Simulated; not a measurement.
# H₂ on a two-dimensional sheet of SiC of the honeycomb type: a line through an energy map

One line of a two-coordinate grid on H₂ on a two-dimensional sheet of SiC of the honeycomb type (8 atoms of substrate and one adsorbate in a 2 × 2 cell): distance H9-H10 is varied, at height of the H2 axis above the plane of C1 = 1.41 Å.

Computed with an electronic-structure code (DFT PBE+D3(BJ), scalar-relativistic, plane waves, PAW, unless a step's input says otherwise).

21 further runs of the same task are left out: 21 set aside as unsound or not needed.

## Step 1: The starting structure

It takes space group Cm (No. 8, monoclinic). Conventional cell: a = 10.708 Å, b = 6.182 Å, c = 18.000 Å, α = 90.00°, β = 90.00°, γ = 90.00°. Around C (site symmetry 1) lie 3 Si at 1.78 Å. C (site symmetry m) has 3 Si at 1.78 Å as nearest neighbours. Around Si (site symmetry m) lie 3 C at 1.78 Å. Si (site symmetry 1) is surrounded by 3 C at 1.78 Å. Around H (site symmetry 1) lie 1 H at 0.65 Å.

Structure file:

```
CELL_PARAMETERS angstrom
6.18243 0.00000 0.00000
-3.09121 5.35414 0.00000
0.00000 0.00000 18.00000
ATOMIC_POSITIONS crystal
C 0.16667 0.33333 0.22222
C 0.16667 0.83333 0.22222
C 0.66667 0.33333 0.22222
C 0.66667 0.83333 0.22222
Si 0.33333 0.16667 0.22222
Si 0.33333 0.66667 0.22222
Si 0.83333 0.16667 0.22222
Si 0.83333 0.66667 0.22222
H 0.44743 0.50000 0.30056
H 0.55257 0.50000 0.30056
```

This is the geometry of the first run shown, built on a cell relaxed beforehand with the same method.

## Step 2: What is varied

Atoms count from 1 in the order of the input.

H2 lies flat over one site of a rigid substrate while its bond length and height are varied.

- distance H9-H10: 8 values from 0.650 to 2.650 Å
- height of the H2 axis above the plane of C1: 9 values from 0.45 to 3.60 Å

Nothing else is relaxed. Points are written as (first, second).

## Step 3: Grid point (0.650 Å, 1.41 Å)

A dipole layer in the vacuum cancels the field that periodic copies would set up if the slab's two faces differ.

Contents of input.yaml:

```yaml
crystal:
  lattice:
    - [6.1824279993, -1.0e-10, 0.0]
    - [-3.0912139996, 5.3541397045, 0.0]
    - [0.0, 0.0, 18.0]
  atoms:
    - { symbol: C, position: [0.1666666667, 0.3333333333, 0.2222222222] }
    - { symbol: C, position: [0.1666666667, 0.8333333333, 0.2222222222] }
    - { symbol: C, position: [0.6666666667, 0.3333333333, 0.2222222222] }
    - { symbol: C, position: [0.6666666667, 0.8333333333, 0.2222222222] }
    - { symbol: Si, position: [0.3333333333, 0.1666666667, 0.2222222222] }
    - { symbol: Si, position: [0.3333333333, 0.6666666667, 0.2222222222] }
    - { symbol: Si, position: [0.8333333333, 0.1666666667, 0.2222222222] }
    - { symbol: Si, position: [0.8333333333, 0.6666666667, 0.2222222222] }
    - { symbol: H, position: [0.4474316563, 0.5, 0.3005555556] }
    - { symbol: H, position: [0.5525683437, 0.5, 0.3005555556] }
basis:
  ecutwfc: 420
kpoints:
  mp_grid: { grid: [6, 6, 1] }
hamiltonian:
  xc: pbe
  dispersion: d3bj
scf:
  occupations: { method: gaussian, width: 0.05 }
output:
  forces: true
  eigenvalues: true
efield:
  axis: 3
  dipole_correction: true
  ramp_width: 0.04
```

On the command line:

```bash
> dft run input.yaml --threads 1 --pin off --max-ram 3072MiB --backend cpu --events-out ev --progress --plain --runs-dir out
```

The program printed:

```text
Warning: RAYON_NUM_THREADS=1 ignored (pool sized by the plan → 1); use --threads N
Engine: dft, x86_64-unknown-linux-gnu
Pseudopotentials: kind: paw
Pseudopotential: C, paw, valence charge 4, recommended cutoff 420 eV (normal), C.paw
Pseudopotential: Si, paw, valence charge 4, recommended cutoff 420 eV (normal), Si.paw
Pseudopotential: H, paw, valence charge 1, recommended cutoff 420 eV (normal), H.paw
Functional definition: PBE
  parameter kappa = 0.804
  parameter beta = 0.06672455060314922
  exchange = pbe_x(kappa = kappa, mu = beta*pi^2/3)
  correlation = pbe_c(beta = beta)
Crystal: 10 atoms, lattice volume = 595.828 Å³
Basis set: ecut = 420 eV, 11647 PW (Γ), exchange–correlation on 90×90×250 points (8 copies of the dense FFT grid, shifted against one another)
Bands: 27, of which v1, the nominal top of the filled ones, is band 17 counted from 1 (16 counted from 0)
Symmetry: 2 space group operations
Space group: Cm (ITA 8), of the structure as read, at distance tolerance 8.4e-5 Å
k-points: 13 of 36 (time reversal used)
Non-local potential: C, projectors of the file, l = 0: 2, l = 1: 2, l = 2: 1
Non-local potential: Si, projectors of the file, l = 0: 2, l = 1: 2, l = 2: 2
Non-local potential: H, projectors of the file, l = 0: 2, l = 1: 1
PAW form: soft (Blöchl's): semilocal exchange-correlation on the pseudo side does not see the compensation charge
PAW one-centre angular grid: C, 110 points (default); XC on 64 Gauss nodes
PAW one-centre angular grid: Si, 110 points (default); XC on 64 Gauss nodes
PAW one-centre angular grid: H, 110 points (default); XC on 64 Gauss nodes
Initial density: superposition of atomic densities (neutral atoms: chi_scale 0, normalization atom), corrected by the library's trained network
Initial wavefunctions: pseudopotential atomic-orbital guess
Functional: x = pbe(κ = 0.804, μ = 0.2195149727645171), c = pbe(β = 0.06672455060314922)
SCF iter   1: F=—  HF=-3575.678324 eV  |F-HF|=—  |Δ(HF+E_count)|=         —  Δρ=2.20e-3  dr2=4.59e-2  ethr=1.77e-3  p=-0.051 e·Å  D=-1.56e-2 V/Å  ΔV_dip=0.28 eV  dr2_dipole=5.37e-3  V_vac-E_F(+/−)=4.27/3.99 eV  ⟨swp⟩=8.8  Hψ=2321  notcnv=0  defer=2
efield: sawtooth ramp at fractional position 0.7414 (placed from the atoms, in the widest stretch of the axis that holds none; the zero of the levels goes with the place), width 0.0400; the density the first Hamiltonian is built on has a dipole p = -0.051 e·Å; the dipole correction subtracts the counter field D = -1.56e-2 V/Å, which shifts the + side's vacuum level by +0.28 eV against the − side's; the planar-averaged density in the ramp window peaks in size at 8.2e-6 e/Å³
preconditioner: auto → Resta (q_TF=auto, 1.693 Å⁻¹)  ε∞=1.7  [insulator: Δε(μ)=2.438 eV  Ē_g=10.363 eV  σ=0.050 eV  W_gap=1.00  n_scr=50 (ndim 8)  ℏωp=8.9 eV  f_vac=0.726  D(μ)=0.00/eV (n_scr^D=0)  ε∞_Penn≈1.7  vacuum switching on, ρ_ref=7.8e-3 e/Å³]
SCF iter   2: F=—  HF=-3575.676387 eV  |F-HF|=—  |Δ(HF+E_count)|=   1.94e-3  Δρ=1.20e-3  dr2=8.91e-3  ethr=1.35e-4  p=0.011 e·Å  D=3.35e-3 V/Å  ΔV_dip=-0.06 eV  dr2_dipole=3.87e-6  V_vac-E_F(+/−)=4.02/4.08 eV  ⟨swp⟩=2.5  Hψ=689  notcnv=0  defer=48
SCF iter   3: F=—  HF=-3575.678192 eV  |F-HF|=—  |Δ(HF+E_count)|=   1.81e-3  Δρ=5.44e-4  dr2=1.76e-3  ethr=2.62e-5  p=0.016 e·Å  D=4.81e-3 V/Å  ΔV_dip=-0.09 eV  dr2_dipole=1.35e-4  V_vac-E_F(+/−)=3.95/4.03 eV  ⟨swp⟩=2.5  Hψ=550  notcnv=0  defer=48
SCF iter   4: F=—  HF=-3575.679134 eV  |F-HF|=—  |Δ(HF+E_count)|=   9.42e-4  Δρ=1.60e-4  dr2=2.37e-4  ethr=5.18e-6  p=0.030 e·Å  D=9.25e-3 V/Å  ΔV_dip=-0.17 eV  dr2_dipole=3.04e-7  V_vac-E_F(+/−)=3.87/4.04 eV  ⟨swp⟩=2.4  Hψ=567  notcnv=0  defer=48
SCF iter   5: F=—  HF=-3575.679112 eV  |F-HF|=—  |Δ(HF+E_count)|=   2.22e-5  Δρ=5.62e-5  dr2=1.97e-5  ethr=6.98e-7  p=0.032 e·Å  D=9.58e-3 V/Å  ΔV_dip=-0.17 eV  dr2_dipole=1.81e-7  V_vac-E_F(+/−)=3.87/4.04 eV  ⟨swp⟩=2.0  Hψ=493  notcnv=0  defer=48
SCF iter   6: F=—  HF=-3575.679109 eV  |F-HF|=—  |Δ(HF+E_count)|=   2.72e-6  Δρ=1.56e-5  dr2=2.60e-6  ethr=5.81e-8  p=0.031 e·Å  D=9.47e-3 V/Å  ΔV_dip=-0.17 eV  dr2_dipole=9.14e-8  V_vac-E_F(+/−)=3.87/4.04 eV  ⟨swp⟩=2.5  Hψ=556  notcnv=0  defer=48
iter 7 met the thresholds in force, and the SCF goes on: an eigenvalue changes by 13.31 meV, over its tolerance of 10.00 meV (output.eigenvalues, Limitations)
SCF iter   7: F=-3575.679109 eV  HF=-3575.679109 eV  |F-HF|=1.90e-7  |Δ(HF+E_count)|=   1.46e-7  Δρ=4.46e-6  dr2=8.89e-8  ethr=2.94e-10  p=0.031 e·Å  D=9.54e-3 V/Å  ΔV_dip=-0.17 eV  dr2_dipole=3.68e-10  V_vac-E_F(+/−)=3.87/4.04 eV  ⟨swp⟩=16.9  Hψ=2468  notcnv=0
SCF iter   8: F=-3575.679109 eV  HF=-3575.679109 eV  |F-HF|=2.05e-8  |Δ(HF+E_count)|=   1.88e-7  Δρ=1.04e-6  dr2=5.83e-9  ethr=2.62e-10  p=0.031 e·Å  D=9.54e-3 V/Å  ΔV_dip=-0.17 eV  dr2_dipole=3.79e-11  V_vac-E_F(+/−)=3.87/4.04 eV  ⟨swp⟩=7.1  Hψ=1715  notcnv=0
SCF 1 converged in 8 iterations: F = -3575.679109 eV  dr2 = 5.83e-9
SCF converged after 8 iterations
an eigenvalue changed by more than its tolerance at an iteration that met the thresholds in force, so the SCF went on 1 time: the last check found none over its tolerance
Free energy (F): -3575.679109 eV
Harris-Foulkes:  -3575.679109 eV  (|F-HF|=2.05e-8)
Internal energy: -3575.679109 eV  (E = F + TS)
E sigma→0 (E₀):  -3575.679109 eV
Fermi energy:    -1.852234 eV
Dipole field:    D = 0.009531 V/Å  (p = 0.031383 e·Å, saw-weighted, corrected)
Work function:   Φ+ = 3.8659 eV   Φ− = 4.0374 eV
Levels:          The Fermi level and band energies are counted from a zero that moves with the ramp; work functions are not
--- Per-component energies (eV) ---
  E_band       = -293.336900
  E_kinetic    = 561.424740
  E_local      = -7939.996884  (includes V_loc(G=0)·N_el)
  E_nonlocal   = 215.794534
  E_hartree    = 3680.015798
  E_xc         = -434.353509
  E_vxc        = -452.403006  (∫ρ·V_xc dr)
  E_paw        = -2449.698098  (= ΣΔE_a)
  E_vpaw       = -38.386266  (= ΣTr[D̂ρ^β])
  E_aug_tail   = -0.003196  (compensation charges beyond the density's cutoff)
  E_efield     = 0.000150  (sawtooth field / dipole correction)
  E_vefield    = 0.201879  (∫n·V_field dr)
  E_ewald      = 2792.249531
  E_disp       = -1.112176  (pairwise vdW)
  E_smearing   = -0.000000  (= −TS)
  E_closure    = 0.000000  (closes the sum)
  Σ components = -3575.679109   (vs F -3575.679109, Δ=0.00e0)
--- Forces (eV/Å), atoms counted from 1 ---
  atom   1  C     -0.39583610    -0.21653880    -0.41684025
  atom   2  C      0.00000000     0.00505578     0.02402746
  atom   3  C      0.39583610    -0.21653880    -0.41684025
  atom   4  C      0.00000000     0.63573482    -0.52964679
  atom   5  Si    -0.00000000    -0.39231440    -0.38175418
  atom   6  Si    -0.29293105     0.31261410    -0.47446319
  atom   7  Si    -0.00000000    -0.14678258    -0.34287445
  atom   8  Si     0.29293105     0.31261410    -0.47446319
  atom   9  H     -4.69040674    -0.14692432     1.50641861
  atom  10  H      4.69040674    -0.14692432     1.50641861
  max |Σ_I F_I| component: 1.76e-5 eV/Å
--- Band table (eV; the first three rows and the last of 13) ---
  k-point 0: bands = ["-16.8599", "-13.7996", "-13.7934", "-13.7068", "-11.9670", "-10.8812", "-10.8712", "-8.9125", "-5.9188", "-5.8478", "-5.8129", "-5.7653", "-4.3027", "-4.2994", "-3.9505", "-3.7604", "-3.5671", "-0.5837", "-0.5177", "-0.1415", "0.4328", "0.7836", "0.8400", "1.4463", "1.8513", "2.2100", "3.0321"]
  k-point 1: bands = ["-16.7467", "-14.2649", "-13.8549", "-13.8152", "-11.5912", "-10.6360", "-10.3902", "-8.8862", "-6.3211", "-6.2901", "-5.7840", "-5.6661", "-4.7827", "-4.4442", "-4.0305", "-3.9995", "-3.5507", "-0.3872", "-0.1480", "0.1722", "0.6644", "1.0906", "1.3170", "1.6327", "1.9834", "2.3379", "3.1994"]
  k-point 2: bands = ["-16.4153", "-15.0726", "-13.9687", "-13.9640", "-10.9448", "-10.0689", "-9.5111", "-8.6405", "-7.1617", "-6.9755", "-6.0376", "-5.6410", "-5.5561", "-4.7895", "-4.5016", "-4.0909", "-3.4163", "0.0440", "0.2362", "0.8403", "1.1386", "1.6326", "2.1987", "2.3963", "2.6517", "2.6973", "3.1230"]
  k-point 12: bands = ["-16.0973", "-15.3854", "-14.7302", "-13.3895", "-10.7686", "-9.8998", "-8.9219", "-8.2535", "-7.7831", "-6.8163", "-6.6446", "-5.7846", "-5.6643", "-5.2527", "-4.9041", "-3.9146", "-3.2212", "-0.3947", "0.9865", "1.2312", "1.5583", "2.0424", "2.3594", "2.4943", "2.9551", "3.0771", "3.4475"]
```

It took 13 s on 1 thread of Intel Xeon 6975P-C (Granite Rapids), shared host; peak memory 0.68 GiB.

Read from this run: gap on the mesh 2.44 eV; ionisation potential 5.08 eV (top face), 5.26 eV (bottom face); electron affinity 2.65 eV (top face), 2.82 eV (bottom face); dipole along +c 0.031 e·Å per cell.

## Step 4: Grid point (0.750 Å, 1.41 Å)

input.yaml: that of step 3 with these lines changed.

```diff
@@ -14,4 +14,4 @@
     - { symbol: Si, position: [0.8333333333, 0.6666666667, 0.2222222222] }
-    - { symbol: H, position: [0.4474316563, 0.5, 0.3005555556] }
-    - { symbol: H, position: [0.5525683437, 0.5, 0.3005555556] }
+    - { symbol: H, position: [0.4393442188, 0.5, 0.3005555556] }
+    - { symbol: H, position: [0.5606557812, 0.5, 0.3005555556] }
 basis:
```

On the command line:

```bash
> dft run input.yaml --threads 1 --pin off --max-ram 3072MiB --backend cpu --events-out ev --progress --plain --runs-dir out
```

The program printed:

```text
[... 38 lines left out ...]
SCF 1 converged in 8 iterations: F = -3575.897006 eV  dr2 = 3.75e-9
SCF converged after 8 iterations
an eigenvalue changed by more than its tolerance at an iteration that met the thresholds in force, so the SCF went on 1 time: the last check found none over its tolerance
Free energy (F): -3575.897006 eV
Harris-Foulkes:  -3575.897006 eV  (|F-HF|=3.73e-8)
Internal energy: -3575.897006 eV  (E = F + TS)
E sigma→0 (E₀):  -3575.897006 eV
Fermi energy:    -1.915837 eV
Dipole field:    D = 0.006258 V/Å  (p = 0.020607 e·Å, saw-weighted, corrected)
Work function:   Φ+ = 3.9664 eV   Φ− = 4.0790 eV
Levels:          The Fermi level and band energies are counted from a zero that moves with the ramp; work functions are not
--- Per-component energies (eV) ---
  E_band       = -293.376459
  E_kinetic    = 559.396302
  E_local      = -7933.173024  (includes V_loc(G=0)·N_el)
  E_nonlocal   = 215.230108
  E_hartree    = 3677.436181
  E_xc         = -433.815103
  E_vxc        = -451.729077  (∫ρ·V_xc dr)
  E_paw        = -2449.467607  (= ΣΔE_a)
  E_vpaw       = -38.102080  (= ΣTr[D̂ρ^β])
  E_aug_tail   = -0.002567  (compensation charges beyond the density's cutoff)
  E_efield     = 0.000064  (sawtooth field / dipole correction)
  E_vefield    = 0.132492  (∫n·V_field dr)
  E_ewald      = 2789.611086
  E_disp       = -1.112446  (pairwise vdW)
  E_smearing   = -0.000000  (= −TS)
  E_closure    = -0.000000  (closes the sum)
  Σ components = -3575.897006   (vs F -3575.897006, Δ=0.00e0)
--- Forces (eV/Å), atoms counted from 1 ---
  atom   1  C     -0.39121821    -0.21680152    -0.43813303
  atom   2  C      0.00000000     0.00615322     0.02741088
  atom   3  C      0.39121821    -0.21680152    -0.43813303
  atom   4  C      0.00000000     0.70840003    -0.59546114
  atom   5  Si    -0.00000000    -0.38189288    -0.35697608
  atom   6  Si    -0.23746716     0.33185256    -0.43604842
  atom   7  Si    -0.00000000    -0.20991184    -0.35964824
  atom   8  Si     0.23746716     0.33185256    -0.43604842
  atom   9  H     -0.18522546    -0.17642719     1.51649045
  atom  10  H      0.18522546    -0.17642719     1.51649045
  max |Σ_I F_I| component: 5.66e-5 eV/Å
--- Band table (eV; the first three rows and the last of 13) ---
  k-point 0: bands = ["-16.8882", "-13.8526", "-13.8271", "-13.7305", "-11.8544", "-10.9216", "-10.9067", "-8.6821", "-5.9789", "-5.8790", "-5.8510", "-5.6093", "-4.3438", "-4.3369", "-4.0513", "-3.7900", "-3.5820", "-0.6497", "-0.5548", "-0.1643", "0.4253", "0.7260", "0.8036", "1.4475", "1.8875", "2.2204", "3.0248"]
  k-point 1: bands = ["-16.7748", "-14.2914", "-13.9133", "-13.8343", "-11.4692", "-10.6719", "-10.4268", "-8.6673", "-6.3463", "-6.3434", "-5.8290", "-5.5607", "-4.8137", "-4.4862", "-4.0983", "-4.0424", "-3.5387", "-0.4534", "-0.1841", "0.1458", "0.6593", "1.0662", "1.2504", "1.6178", "2.0084", "2.3433", "3.1920"]
  k-point 2: bands = ["-16.4427", "-15.0998", "-14.0214", "-13.9843", "-10.7845", "-10.1044", "-9.4613", "-8.5545", "-7.2144", "-6.9959", "-6.0734", "-5.6117", "-5.6037", "-4.8316", "-4.4582", "-4.1873", "-3.3545", "-0.0230", "0.2065", "0.8303", "1.1051", "1.6199", "2.1891", "2.2895", "2.6380", "2.6833", "3.1103"]
  k-point 12: bands = ["-16.1206", "-15.4203", "-14.7614", "-13.4261", "-10.6467", "-9.7534", "-8.9467", "-8.2953", "-7.7550", "-6.8543", "-6.6721", "-5.8320", "-5.6995", "-5.2920", "-4.9178", "-3.8179", "-3.2175", "-0.4670", "0.8871", "1.2050", "1.5277", "2.0055", "2.3294", "2.4792", "2.9291", "3.0699", "3.4392"]
```

It took 13 s on 1 thread of Intel Xeon 6975P-C (Granite Rapids), shared host; peak memory 0.68 GiB.

Read from this run: gap on the mesh 2.41 eV; ionisation potential 5.17 eV (top face), 5.29 eV (bottom face); electron affinity 2.76 eV (top face), 2.87 eV (bottom face); dipole along +c 0.021 e·Å per cell.

## Step 5: The run at (0.919 Å, 1.41 Å)

input.yaml: that of step 4 with these lines changed.

```diff
@@ -14,4 +14,4 @@
     - { symbol: Si, position: [0.8333333333, 0.6666666667, 0.2222222222] }
-    - { symbol: H, position: [0.4393442188, 0.5, 0.3005555556] }
-    - { symbol: H, position: [0.5606557812, 0.5, 0.3005555556] }
+    - { symbol: H, position: [0.4256764494, 0.5, 0.3005555556] }
+    - { symbol: H, position: [0.5743235506, 0.5, 0.3005555556] }
 basis:
```

On the command line:

```bash
> dft run input.yaml --threads 1 --pin off --max-ram 3072MiB --backend cpu --events-out ev --progress --plain --runs-dir out
```

The program printed, shortened:

```text
Warning: RAYON_NUM_THREADS=1 ignored (pool sized by the plan → 1); use --threads N
[...]
[... 5 set-up lines as earlier in the session ...]
[...]
Crystal: 10 atoms, lattice volume = 595.828 Å³
[...]
  atom   1  C     -0.36121271    -0.21526673    -0.46904924
  atom   2  C      0.00000000     0.00744845     0.03437947
  atom   3  C      0.36121271    -0.21526673    -0.46904924
  atom   4  C      0.00000000     0.83925574    -0.71423724
  atom   5  Si    -0.00000000    -0.39162510    -0.32959762
  atom   6  Si    -0.15741666     0.39968952    -0.37916019
  atom   7  Si    -0.00000000    -0.34831591    -0.38621849
  atom   8  Si     0.15741666     0.39968952    -0.37916019
[...]
--- Band table (eV; the first three rows and the last of 13) ---
[... band rows left out ...]
[...]
```

Wall time 19 s (1 thread of Intel Xeon 6975P-C (Granite Rapids), shared host); peak memory 0.68 GiB.

This gives gap on the mesh 2.20 eV; ionisation potential 5.20 eV; electron affinity 2.99 eV.

(Part 1 of 4 ends here.)
